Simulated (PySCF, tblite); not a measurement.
# C₂H₆BF: changes of charge, part 2 of 3

tblite 0.8.0 and PySCF 2.14.0. Atoms count from 0.

### 11 Harmonic vibrations (C₂H₆BF+ (doublet), CB(C)[F+]): PBE0-D3(BJ)/ma-def2-SVP

What the job is given:

```
{"job": {"xc": "PBE0", "basis": "ma-def2-SVP", "d3": "d3bj", "grid": 2, "kind": "hessian"}, "charge": 1, "multiplicity": 2}
C     -1.314835     0.245090    -0.134556
B     -0.000450    -0.471238     0.470221
C      1.328978     0.123951    -0.233990
F     -0.004955    -1.378099     1.363431
H     -1.815592    -0.657391    -0.541046
H     -1.219295     1.036876    -0.881327
H     -1.747486     0.613902     0.818013
H      1.867803     0.428211     0.686698
H      1.698727    -0.816860    -0.690258
H      1.254011     0.935973    -0.961141
```

Output:

```text
coarse grid: 8064 points
cycle   1  E = -203.7733765587  dE =  4.939e-01  |g| = 2.853e-01  |ddm| = 2.112e+00
cycle   2  E = -203.7400981769  dE =  3.328e-02  |g| = 4.476e-01  |ddm| = 6.507e-01
cycle   3  E = -203.8086982944  dE = -6.860e-02  |g| = 5.080e-02  |ddm| = 3.333e-01
cycle   4  E = -203.8096959393  dE = -9.976e-04  |g| = 1.443e-02  |ddm| = 5.717e-02
cycle   5  E = -203.8098173457  dE = -1.214e-04  |g| = 2.437e-03  |ddm| = 2.033e-02
cycle   6  E = -203.8098213948  dE = -4.049e-06  |g| = 9.537e-04  |ddm| = 3.801e-03
final grid: 77464 points
cycle   7  E = -203.8388157166  dE = -3.515e-05  |g| = 4.047e-03  |ddm| = 1.611e-02
cycle   8  E = -203.8388151106  dE =  6.059e-07  |g| = 4.404e-03  |ddm| = 7.500e-03
cycle   9  E = -203.8388244201  dE = -9.309e-06  |g| = 8.234e-04  |ddm| = 3.897e-03
cycle  10  E = -203.8388246475  dE = -2.275e-07  |g| = 1.343e-04  |ddm| = 5.821e-04
cycle  11  E = -203.8388246591  dE = -1.161e-08  |g| = 3.850e-05  |ddm| = 1.742e-04
cycle  12  E = -203.8388246607  dE = -1.514e-09  |g| = 1.980e-05  |ddm| = 8.527e-05
cycle  13  E = -203.8388246610  dE = -2.997e-10  |g| = 8.398e-06  |ddm| = 3.563e-05
cycle  14  E = -203.8388246610  dE = -3.979e-11  |g| = 3.527e-06  |ddm| = 1.192e-05
converged SCF energy = -203.8388246610

mode    cm-1
  1     104.4
  2     124.1
  3     299.1
  4     312.9
  5     401.9
  6     596.8
  7     616.6
  8     637.6
  9     683.2
 10     843.9
 11     850.7
 12    1099.5
 13    1204.5
 14    1269.9
 15    1294.0
 16    1392.5
 17    1409.4
 18    1551.5
 19    2988.4
 20    2994.4
 21    3116.3
 22    3124.3
 23    3253.1
 24    3260.8
ZPE 199.954  H(298)-E 218.633  G(298)-E 123.723 kJ/mol  S 318.33 J/(mol K)
```

Run time: 2.5 min. Hardware: 1 thread of Intel Xeon 6975P-C, shared host; peak memory 1.7 GiB.

Zero-point energy 199.95 kJ/mol (xTB gave 196.89).

### 12 Single point (C2H6BF): wB97X-D3(BJ)/ma-def2-TZVP

Geometry: PBE0-D3(BJ)/ma-def2-SVP, that of another charge or spin state.

Settings changed since step 11:

```diff
@@ -1,2 +1,2 @@
-{"job": {"xc": "PBE0", "basis": "ma-def2-SVP", "d3": "d3bj", "grid": 2, "kind": "hessian"}, "charge": 1, "multiplicity": 2}
+{"job": {"kind": "sp", "xc": "wB97X", "basis": "ma-def2-TZVP", "d3": "d3bj", "grid": 2}, "charge": 0, "multiplicity": 1}
 C     -1.314835     0.245090    -0.134556
```

Output:

```text
coarse grid: 8064 points
cycle   1  E = -204.6755316431  dE =  3.175e-01  |g| = 4.906e-01  |ddm| = 2.017e+00
cycle   2  E = -204.6920364446  dE = -1.650e-02  |g| = 4.773e-01  |ddm| = 5.216e-01
cycle   3  E = -204.7225931119  dE = -3.056e-02  |g| = 4.768e-02  |ddm| = 1.822e-01
cycle   4  E = -204.7230525777  dE = -4.595e-04  |g| = 2.182e-02  |ddm| = 4.559e-02
cycle   5  E = -204.7231736901  dE = -1.211e-04  |g| = 3.183e-03  |ddm| = 2.141e-02
cycle   6  E = -204.7231773078  dE = -3.618e-06  |g| = 5.345e-04  |ddm| = 4.637e-03
final grid: 77464 points
cycle   7  E = -204.7176615277  dE = -7.067e-05  |g| = 5.701e-03  |ddm| = 4.634e-02
cycle   8  E = -204.7176624059  dE = -8.782e-07  |g| = 5.225e-03  |ddm| = 6.476e-03
cycle   9  E = -204.7176658234  dE = -3.417e-06  |g| = 5.103e-04  |ddm| = 1.906e-03
cycle  10  E = -204.7176658614  dE = -3.801e-08  |g| = 1.753e-04  |ddm| = 4.603e-04
cycle  11  E = -204.7176658694  dE = -8.020e-09  |g| = 2.618e-05  |ddm| = 1.436e-04
converged SCF energy = -204.7176658694
```

It took 3.8 s on 1 thread of Intel Xeon 6975P-C, shared host; peak memory 0.61 GiB.

### 13 Single point (C₂H₆BF+ (doublet), CB(C)[F+]): wB97X-D3(BJ)/ma-def2-TZVP

Geometry: PBE0-D3(BJ)/ma-def2-SVP.

Settings changed since step 12:

```diff
@@ -1,2 +1,2 @@
-{"job": {"kind": "sp", "xc": "wB97X", "basis": "ma-def2-TZVP", "d3": "d3bj", "grid": 2}, "charge": 0, "multiplicity": 1}
+{"job": {"kind": "sp", "xc": "wB97X", "basis": "ma-def2-TZVP", "d3": "d3bj", "grid": 2}, "charge": 1, "multiplicity": 2}
 C     -1.314835     0.245090    -0.134556
```

Output:

```text
final grid: 77464 points
cycle   1  E = -204.3517860970  dE = -3.184e-02  |g| = 1.675e-01  |ddm| = 3.232e-01
cycle   2  E = -204.3593396470  dE = -7.554e-03  |g| = 1.147e-01  |ddm| = 1.551e-01
cycle   3  E = -204.3647938895  dE = -5.454e-03  |g| = 2.544e-02  |ddm| = 6.463e-02
cycle   4  E = -204.3649742660  dE = -1.804e-04  |g| = 4.262e-03  |ddm| = 1.047e-02
cycle   5  E = -204.3649941900  dE = -1.992e-05  |g| = 1.256e-03  |ddm| = 7.009e-03
cycle   6  E = -204.3649961932  dE = -2.003e-06  |g| = 4.927e-04  |ddm| = 1.542e-03
cycle   7  E = -204.3649966848  dE = -4.916e-07  |g| = 1.458e-04  |ddm| = 9.390e-04
cycle   8  E = -204.3649967547  dE = -6.987e-08  |g| = 5.267e-05  |ddm| = 3.375e-04
cycle   9  E = -204.3649967643  dE = -9.658e-09  |g| = 2.819e-05  |ddm| = 1.095e-04
converged SCF energy = -204.3649967643
```

It took 8.8 s on 1 thread of Intel Xeon 6975P-C, shared host; peak memory 0.66 GiB.

### 14 Single point (C₂H₆BF): wB97X-D3(BJ)/ma-def2-TZVP in N,N-dimethylformamide

Geometry: PBE0-D3(BJ)/ma-def2-SVP.

What the job is given:

```
{"job": {"kind": "sp", "xc": "wB97X", "basis": "ma-def2-TZVP", "d3": "d3bj", "grid": 2, "solvent": "N,N-dimethylformamide"}, "charge": 0, "multiplicity": 1}
C     -1.365817     0.324995    -0.020812
B     -0.027498    -0.381787     0.377308
C      1.383987    -0.075068    -0.225789
F     -0.091775    -1.337578     1.320098
H     -1.764883    -0.197208    -0.910812
H     -1.220751     1.373723    -0.320704
H     -2.135236     0.263779     0.762594
H      1.879576     0.651094     0.445628
H      2.030312    -0.965309    -0.256625
H      1.343642     0.390646    -1.221023
```

Output:

```text
final grid: 77464 points
cycle   1  E = -204.7556440341  dE = -2.734e-04  |g| = 1.186e-02  |ddm| = 7.693e-02
cycle   2  E = -204.7556644361  dE = -2.040e-05  |g| = 1.105e-02  |ddm| = 2.092e-02
cycle   3  E = -204.7556810884  dE = -1.665e-05  |g| = 1.644e-03  |ddm| = 5.129e-03
cycle   4  E = -204.7556824331  dE = -1.345e-06  |g| = 4.234e-04  |ddm| = 4.835e-03
cycle   5  E = -204.7556825070  dE = -7.389e-08  |g| = 1.004e-04  |ddm| = 9.270e-04
cycle   6  E = -204.7556825108  dE = -3.811e-09  |g| = 2.535e-05  |ddm| = 1.569e-04
converged SCF energy = -204.7556825108
```

It took 3.9 s on 1 thread of Intel Xeon 6975P-C, shared host; peak memory 0.66 GiB.

### 15 Single point (C2H6BF+ (doublet), CB(C)[F+]): wB97X-D3(BJ)/ma-def2-TZVP in N,N-dimethylformamide

Geometry: PBE0-D3(BJ)/ma-def2-SVP.

What the job is given:

```
{"job": {"kind": "sp", "xc": "wB97X", "basis": "ma-def2-TZVP", "d3": "d3bj", "grid": 2, "solvent": "N,N-dimethylformamide"}, "charge": 1, "multiplicity": 2}
C     -1.314835     0.245090    -0.134556
B     -0.000450    -0.471238     0.470221
C      1.328978     0.123951    -0.233990
F     -0.004955    -1.378099     1.363431
H     -1.815592    -0.657391    -0.541046
H     -1.219295     1.036876    -0.881327
H     -1.747486     0.613902     0.818013
H      1.867803     0.428211     0.686698
H      1.698727    -0.816860    -0.690258
H      1.254011     0.935973    -0.961141
```

Output:

```text
final grid: 77464 points
cycle   1  E = -204.4619375481  dE = -4.969e-04  |g| = 1.468e-02  |ddm| = 9.138e-02
cycle   2  E = -204.4619652682  dE = -2.772e-05  |g| = 1.465e-02  |ddm| = 2.150e-02
cycle   3  E = -204.4620260399  dE = -6.077e-05  |g| = 1.791e-03  |ddm| = 6.157e-03
cycle   4  E = -204.4620289294  dE = -2.890e-06  |g| = 6.184e-04  |ddm| = 3.145e-03
cycle   5  E = -204.4620298527  dE = -9.233e-07  |g| = 2.544e-04  |ddm| = 1.515e-03
cycle   6  E = -204.4620301322  dE = -2.795e-07  |g| = 7.912e-05  |ddm| = 7.453e-04
cycle   7  E = -204.4620301630  dE = -3.083e-08  |g| = 2.412e-05  |ddm| = 2.612e-04
cycle   8  E = -204.4620301648  dE = -1.749e-09  |g| = 9.923e-06  |ddm| = 6.103e-05
converged SCF energy = -204.4620301648
```

Wall time 7.1 s (1 thread of Intel Xeon 6975P-C, shared host); peak memory 0.67 GiB.

### 16 Single point (C₂H₆BF− (doublet)): wB97X-D3(BJ)/ma-def2-TZVP

Geometry: PBE0-D3(BJ)/ma-def2-SVP, that of another charge or spin state.

What the job is given:

```
{"job": {"kind": "sp", "xc": "wB97X", "basis": "ma-def2-TZVP", "d3": "d3bj", "grid": 2}, "charge": -1, "multiplicity": 2}
C     -1.365817     0.324995    -0.020812
B     -0.027498    -0.381787     0.377308
C      1.383987    -0.075068    -0.225789
F     -0.091775    -1.337578     1.320098
H     -1.764883    -0.197208    -0.910812
H     -1.220751     1.373723    -0.320704
H     -2.135236     0.263779     0.762594
H      1.879576     0.651094     0.445628
H      2.030312    -0.965309    -0.256625
H      1.343642     0.390646    -1.221023
```

Output:

```text
final grid: 77464 points
cycle   1  E = -204.7339134985  dE = -6.543e-04  |g| = 1.122e-02  |ddm| = 4.649e+00
cycle   2  E = -204.7340507196  dE = -1.372e-04  |g| = 8.877e-03  |ddm| = 2.772e+00
cycle   3  E = -204.7341081893  dE = -5.747e-05  |g| = 2.427e-03  |ddm| = 1.061e+00
cycle   4  E = -204.7341361211  dE = -2.793e-05  |g| = 1.464e-03  |ddm| = 1.099e+00
cycle   5  E = -204.7341706067  dE = -3.449e-05  |g| = 8.198e-04  |ddm| = 1.827e+00
cycle   6  E = -204.7341843262  dE = -1.372e-05  |g| = 5.089e-04  |ddm| = 8.958e-01
cycle   7  E = -204.7341911753  dE = -6.849e-06  |g| = 2.587e-04  |ddm| = 5.719e-01
cycle   8  E = -204.7341930307  dE = -1.855e-06  |g| = 7.603e-05  |ddm| = 3.626e-01
cycle   9  E = -204.7341930928  dE = -6.208e-08  |g| = 2.352e-05  |ddm| = 7.572e-02
cycle  10  E = -204.7341930965  dE = -3.761e-09  |g| = 9.401e-06  |ddm| = 1.406e-02
converged SCF energy = -204.7341930965
```

Wall time 7.8 s (1 thread of Intel Xeon 6975P-C, shared host); peak memory 0.66 GiB.

### 17 Relaxing the molecule with GFN2-xTB

This step treats C2H6BF− (doublet), labelled `C[B-](C)F` (the label fixes atoms and charge, not where charge and spin sit).

What the job is given:

```
{"job": {"kind": "relax", "xc": "GFN2-xTB", "basis": "xTB"}, "charge": -1, "multiplicity": 2}
C     -1.349600     0.318900    -0.026100
B     -0.038200    -0.373100     0.354300
C      1.401400    -0.082700    -0.222600
F     -0.094300    -1.323000     1.299500
H     -1.768100    -0.201000    -0.899500
H     -1.231700     1.372000    -0.329500
H     -2.134800     0.269600     0.751600
H      1.891000     0.660100     0.450700
H      2.039300    -0.972100    -0.257900
H      1.334300     0.388000    -1.215700
```

Output:

```text
step      E/eV     max force
  0    -364.83049    4.691
  1    -365.11433    1.501
  2    -365.22223    0.862
  3    -365.32595    0.679
  4    -365.35802    0.428
  5    -365.37724    0.442
  6    -365.38895    0.276
  7    -365.39532    0.272
  8    -365.39902    0.281
  9    -365.40383    0.258
 10    -365.40938    0.333
 11    -365.41766    0.561
 12    -365.42900    0.863
 13    -365.44513    0.849
 14    -365.48562    0.966
 15    -365.52170    0.628
 16    -365.55462    0.552
 17    -365.59227    0.569
 18    -365.61954    0.460
 19    -365.64555    0.432
 20    -365.66451    0.397
 21    -365.68256    0.301
 22    -365.69400    0.234
 23    -365.70056    0.191
 24    -365.70402    0.136
 25    -365.70608    0.130
 26    -365.70724    0.092
 27    -365.70811    0.101
 28    -365.70884    0.080
 29    -365.70958    0.092
 30    -365.71047    0.109
 31    -365.71161    0.121
 32    -365.71305    0.146
 33    -365.71455    0.128
 34    -365.71561    0.075
 35    -365.71607    0.053
 36    -365.71632    0.054
 37    -365.71657    0.054
 38    -365.71688    0.049
 39    -365.71719    0.045
 40    -365.71739    0.033
 41    -365.71749    0.024
 42    -365.71755    0.020
 43    -365.71761    0.023
 44    -365.71769    0.026
 45    -365.71779    0.029
 46    -365.71790    0.029
 47    -365.71802    0.033
 48    -365.71819    0.048
 49    -365.71843    0.052
 50    -365.71872    0.046
 51    -365.71900    0.051
 52    -365.71930    0.069
 53    -365.71978    0.092
 54    -365.72092    0.113
 55    -365.72218    0.217
 56    -365.72452    0.142
 57    -365.72655    0.120
 58    -365.72576    0.248
 59    -365.72934    0.165
 60    -365.73038    0.106
 61    -365.73172    0.124
 62    -365.73261    0.130
 63    -365.73366    0.085
 64    -365.73436    0.091
 65    -365.73617    0.103
 66    -365.73743    0.054
 67    -365.73744    0.122
 68    -365.73813    0.036
 69    -365.73828    0.040
 70    -365.73891    0.078
 71    -365.73921    0.067
 72    -365.73974    0.053
 73    -365.74013    0.055
 74    -365.74042    0.045
 75    -365.74053    0.055
 76    -365.74070    0.027
 77    -365.74077    0.014
 78    -365.74081    0.011
 79    -365.74083    0.012
 80    -365.74085    0.015
 81    -365.74089    0.019
 82    -365.74098    0.032
 83    -365.74115    0.049
 84    -365.74151    0.067
 85    -365.74209    0.104
 86    -365.74275    0.117
 87    -365.74349    0.066
 88    -365.74381    0.045
 89    -365.74398    0.040
 90    -365.74391    0.064
 91    -365.74414    0.026
 92    -365.74419    0.016
 93    -365.74421    0.007
```

The steps of the relaxation: (not every step is listed)

| step | energy from step 0 (eV) | largest force (eV/Å) |
| --- | --- | --- |
| 0 | 0.0000 | 4.6913 |
| 1 | -0.2838 | 1.5007 |
| 2 | -0.3917 | 0.8618 |
| 3 | -0.4955 | 0.6795 |
| 4 | -0.5275 | 0.4285 |
| 5 | -0.5467 | 0.4419 |
| 6 | -0.5585 | 0.2764 |
| 7 | -0.5648 | 0.2722 |
| 8 | -0.5685 | 0.2811 |
| 16 | -0.7241 | 0.5521 |
| 24 | -0.8735 | 0.1357 |
| 32 | -0.8826 | 0.1462 |
| 40 | -0.8869 | 0.0333 |
| 48 | -0.8877 | 0.0484 |
| 56 | -0.8940 | 0.1417 |
| 64 | -0.9039 | 0.0913 |
| 72 | -0.9092 | 0.0528 |
| 80 | -0.9104 | 0.0153 |
| 88 | -0.9133 | 0.0448 |
| 89 | -0.9135 | 0.0399 |
| 90 | -0.9134 | 0.0645 |
| 91 | -0.9137 | 0.0256 |
| 92 | -0.9137 | 0.0162 |
| 93 | -0.9137 | 0.0066 |

Distances of close pairs at the start and the end, largest changes first:

| bond | before (Å) | after (Å) | change (Å) |
| --- | --- | --- | --- |
| B1–F3 | 1.341 | 1.494 | +0.153 |
| C0–B1 | 1.531 | 1.644 | +0.113 |
| B1–C2 | 1.578 | 1.643 | +0.066 |
| C2–H7 | 1.116 | 1.104 | -0.012 |
| C0–H6 | 1.106 | 1.096 | -0.010 |
| C2–H9 | 1.101 | 1.097 | -0.004 |
| C0–H4 | 1.099 | 1.096 | -0.003 |
| C0–H5 | 1.102 | 1.104 | +0.001 |

The final coordinates are the input of the step that follows.

### 18 Infrared spectrum with GFN2-xTB

What the job is given:

```
{"job": {"kind": "ir", "xc": "GFN2-xTB", "basis": "xTB"}, "charge": -1, "multiplicity": 2}
C     -1.351419     0.284959    -0.018995
B     -0.084168    -0.729759     0.237108
C      1.344185    -0.144620    -0.327257
F      0.038829    -1.010002     1.699867
H     -1.519244     0.462428    -1.087861
H     -1.210667     1.279515     0.438200
H     -2.292330    -0.104201     0.386777
H      1.611839     0.836419     0.102146
H      2.186733    -0.811085    -0.110000
H      1.325565    -0.007058    -1.415177
```

Output:

```text
mode    cm-1     km/mol
  1     101.3      0.15
  2     111.5      0.49
  3     256.0      1.17
  4     309.0      2.44
  5     329.9      1.53
  6     635.1     37.92
  7     720.2     48.11
  8     781.0      0.87
  9     805.9      1.34
 10     944.5    153.70
 11     955.5    136.81
 12     963.5     49.18
 13    1363.7     21.17
 14    1377.6      7.82
 15    1538.2      0.42
 16    1544.2     22.30
 17    1546.6      3.06
 18    1549.2     10.89
 19    2748.4     24.56
 20    2766.4    488.12
 21    2893.6     49.62
 22    2903.7    386.90
 23    2915.0    248.93
 24    2925.1     55.70
ZPE 197.294  H(298)-E 215.843  G(298)-E 120.568 kJ/mol  S 319.56 J/(mol K)
```

Which atoms move in the most intense modes:

| cm⁻¹ | km/mol | atoms |
| --- | --- | --- |
| 944 | 153.7 | B1 33 %, H9 12 %, H4 11 %, H8 11 % |
| 956 | 136.8 | B1 62 %, C0 11 %, C2 11 % |
| 964 | 49.2 | B1 30 %, H7 17 %, H5 16 % |
| 2766 | 488.1 | H5 52 %, H7 39 % |
| 2894 | 49.6 | H9 43 %, H4 26 %, H8 13 % |
| 2904 | 386.9 | H4 31 %, H6 26 %, H9 24 %, H8 11 % |
| 2915 | 248.9 | H8 40 %, H6 30 %, H4 16 % |
| 2925 | 55.7 | H8 29 %, H6 28 %, H4 20 %, H9 16 % |

### 19 Relaxing the molecule at PBE0-D3(BJ)/ma-def2-SVP

This step treats C2H6BF− (doublet), labelled `C[B-](C)F` (the label fixes atoms and charge, not where charge and spin sit).

Settings changed since step 18:

```diff
@@ -1,2 +1,2 @@
-{"job": {"kind": "ir", "xc": "GFN2-xTB", "basis": "xTB"}, "charge": -1, "multiplicity": 2}
+{"job": {"xc": "PBE0", "basis": "ma-def2-SVP", "d3": "d3bj", "grid": 1, "kind": "geom"}, "charge": -1, "multiplicity": 2}
 C     -1.351419     0.284959    -0.018995
```

Output:

```text
step   0  E = -204.18164771  max force = 0.029764
step   1  E = -204.18903607  max force = 0.024047
step   2  E = -204.19133495  max force = 0.018742
step   3  E = -204.19491500  max force = 0.009746
step   4  E = -204.19575481  max force = 0.004172
step   5  E = -204.19638447  max force = 0.002724
step   6  E = -204.19642454  max force = 0.002945
step   7  E = -204.19647542  max force = 0.000857
step   8  E = -204.19648092  max force = 0.000228
optimisation converged
```

It took 24 s on 1 thread of Intel Xeon 6975P-C, shared host.

The steps of the relaxation:

| step | energy from step 0 (eV) | largest force component (eV/Å) |
| --- | --- | --- |
| 0 | 0.0000 | 1.5305 |
| 1 | -0.2010 | 1.2365 |
| 2 | -0.2636 | 0.9638 |
| 3 | -0.3610 | 0.5012 |
| 4 | -0.3839 | 0.2145 |
| 5 | -0.4010 | 0.1401 |
| 6 | -0.4021 | 0.1514 |
| 7 | -0.4035 | 0.0441 |
| 8 | -0.4036 | 0.0117 |

Close pairs (by a distance rule), those that changed most:

| bond | before (Å) | after (Å) | change (Å) |
| --- | --- | --- | --- |
| B1–F3 | 1.494 | 1.354 | -0.140 |
| B1–C2 | 1.643 | 1.561 | -0.082 |
| C0–B1 | 1.644 | 1.561 | -0.082 |
| C0–H5 | 1.104 | 1.114 | +0.010 |
| C2–H7 | 1.104 | 1.114 | +0.010 |
| C2–H8 | 1.096 | 1.100 | +0.004 |
| C0–H6 | 1.096 | 1.100 | +0.004 |
| C0–H4 | 1.096 | 1.099 | +0.003 |

The next job starts from the end point, and lists it.

| at the end point | value |
| --- | --- |
| point group (found at 0.08 Å tolerance) | Cs |
| rotational constants (GHz, main isotopes) | 8.812, 7.406, 4.240 |
| ⟨S²⟩ | 0.750 |

### 20 Harmonic vibrations (C₂H₆BF− (doublet), C[B-](C)F): PBE0-D3(BJ)/ma-def2-SVP

What the job is given:

```
{"job": {"xc": "PBE0", "basis": "ma-def2-SVP", "d3": "d3bj", "grid": 2, "kind": "hessian"}, "charge": -1, "multiplicity": 2}
C     -1.358010     0.316875     0.011189
B     -0.030080    -0.452442     0.299145
C      1.365429    -0.112657    -0.313258
F     -0.055001    -1.365202     1.299483
H     -1.430373     0.676045    -1.025404
H     -1.335237     1.220103     0.662540
H     -2.256044    -0.261164     0.275123
H      1.762082     0.738877     0.285243
H      2.084572    -0.941142    -0.231686
H      1.303968     0.234530    -1.354583
```

Output:

```text
coarse grid: 8064 points
cycle   1  E = -204.0007121086  dE =  2.400e-01  |g| = 4.718e-01  |ddm| = 2.479e+00
cycle   2  E = -203.8138430504  dE =  1.869e-01  |g| = 8.192e-01  |ddm| = 6.820e+01
cycle   3  E = -204.1632905772  dE = -3.494e-01  |g| = 1.134e-01  |ddm| = 1.360e+01
cycle   4  E = -204.1714736218  dE = -8.183e-03  |g| = 6.432e-02  |ddm| = 1.324e+00
cycle   5  E = -204.1733529029  dE = -1.879e-03  |g| = 1.763e-02  |ddm| = 3.215e+00
cycle   6  E = -204.1737295718  dE = -3.767e-04  |g| = 9.151e-03  |ddm| = 1.758e+00
cycle   7  E = -204.1738606906  dE = -1.311e-04  |g| = 2.079e-03  |ddm| = 1.082e+00
cycle   8  E = -204.1738840542  dE = -2.336e-05  |g| = 6.951e-04  |ddm| = 5.631e-01
cycle   9  E = -204.1738862893  dE = -2.235e-06  |g| = 2.732e-04  |ddm| = 1.675e-01
final grid: 77464 points
cycle  10  E = -204.1966464556  dE = -1.592e-04  |g| = 4.176e-03  |ddm| = 4.393e+00
cycle  11  E = -204.1966615591  dE = -1.510e-05  |g| = 3.905e-03  |ddm| = 1.419e+00
cycle  12  E = -204.1966712464  dE = -9.687e-06  |g| = 5.075e-04  |ddm| = 1.925e-01
cycle  13  E = -204.1966727761  dE = -1.530e-06  |g| = 2.668e-04  |ddm| = 4.221e-01
cycle  14  E = -204.1966729375  dE = -1.614e-07  |g| = 6.233e-05  |ddm| = 1.039e-01
cycle  15  E = -204.1966729751  dE = -3.755e-08  |g| = 4.049e-05  |ddm| = 7.604e-02
cycle  16  E = -204.1966729804  dE = -5.297e-09  |g| = 2.311e-05  |ddm| = 2.907e-02
cycle  17  E = -204.1966729817  dE = -1.345e-09  |g| = 4.780e-06  |ddm| = 1.754e-02
cycle  18  E = -204.1966729819  dE = -1.336e-10  |g| = 1.711e-06  |ddm| = 4.888e-03
cycle  19  E = -204.1966729819  dE = -2.115e-11  |g| = 1.082e-06  |ddm| = 1.777e-03
converged SCF energy = -204.1966729819

mode    cm-1
  1      72.3
  2     118.6
  3     297.0
  4     335.2
  5     397.1
  6     665.1
  7     713.7
  8     824.5
  9     873.0
 10     881.7
 11    1151.4
 12    1234.0
 13    1305.2
 14    1335.7
 15    1405.4
 16    1419.2
 17    1429.3
 18    1445.6
 19    2941.8
 20    2958.0
 21    3096.2
 22    3109.3
 23    3170.6
 24    3174.3
ZPE 205.484  H(298)-E 223.563  G(298)-E 129.373 kJ/mol  S 315.91 J/(mol K)
```

Wall time 2.6 min (1 thread of Intel Xeon 6975P-C, shared host); peak memory 1.7 GiB.

Zero-point energy 205.48 kJ/mol (xTB gave 197.29).

### 21 Single point (C₂H₆BF): wB97X-D3(BJ)/ma-def2-TZVP

Geometry: PBE0-D3(BJ)/ma-def2-SVP, that of another charge or spin state.

Settings changed since step 20:

```diff
@@ -1,2 +1,2 @@
-{"job": {"xc": "PBE0", "basis": "ma-def2-SVP", "d3": "d3bj", "grid": 2, "kind": "hessian"}, "charge": -1, "multiplicity": 2}
+{"job": {"kind": "sp", "xc": "wB97X", "basis": "ma-def2-TZVP", "d3": "d3bj", "grid": 2}, "charge": 0, "multiplicity": 1}
 C     -1.358010     0.316875     0.011189
```

Output:

```text
coarse grid: 8064 points
cycle   1  E = -204.7064306359  dE =  2.604e-01  |g| = 5.287e-01  |ddm| = 1.972e+00
cycle   2  E = -204.7143392482  dE = -7.909e-03  |g| = 5.843e-01  |ddm| = 5.525e-01
cycle   3  E = -204.7599648449  dE = -4.563e-02  |g| = 4.440e-02  |ddm| = 2.142e-01
cycle   4  E = -204.7604161414  dE = -4.513e-04  |g| = 2.009e-02  |ddm| = 4.597e-02
cycle   5  E = -204.7605186828  dE = -1.025e-04  |g| = 3.117e-03  |ddm| = 1.828e-02
cycle   6  E = -204.7605216737  dE = -2.991e-06  |g| = 5.235e-04  |ddm| = 3.996e-03
final grid: 77464 points
cycle   7  E = -204.7513432909  dE = -6.047e-05  |g| = 7.948e-03  |ddm| = 3.783e-02
cycle   8  E = -204.7513429832  dE =  3.077e-07  |g| = 8.278e-03  |ddm| = 7.095e-03
cycle   9  E = -204.7513515833  dE = -8.600e-06  |g| = 4.937e-04  |ddm| = 2.835e-03
cycle  10  E = -204.7513516316  dE = -4.834e-08  |g| = 1.971e-04  |ddm| = 4.478e-04
cycle  11  E = -204.7513516420  dE = -1.041e-08  |g| = 2.864e-05  |ddm| = 1.563e-04
cycle  12  E = -204.7513516424  dE = -4.188e-10  |g| = 7.453e-06  |ddm| = 5.493e-05
converged SCF energy = -204.7513516424
```

It took 4.7 s on 1 thread of Intel Xeon 6975P-C, shared host; peak memory 0.62 GiB.

(Continued in part 3 of 3.)
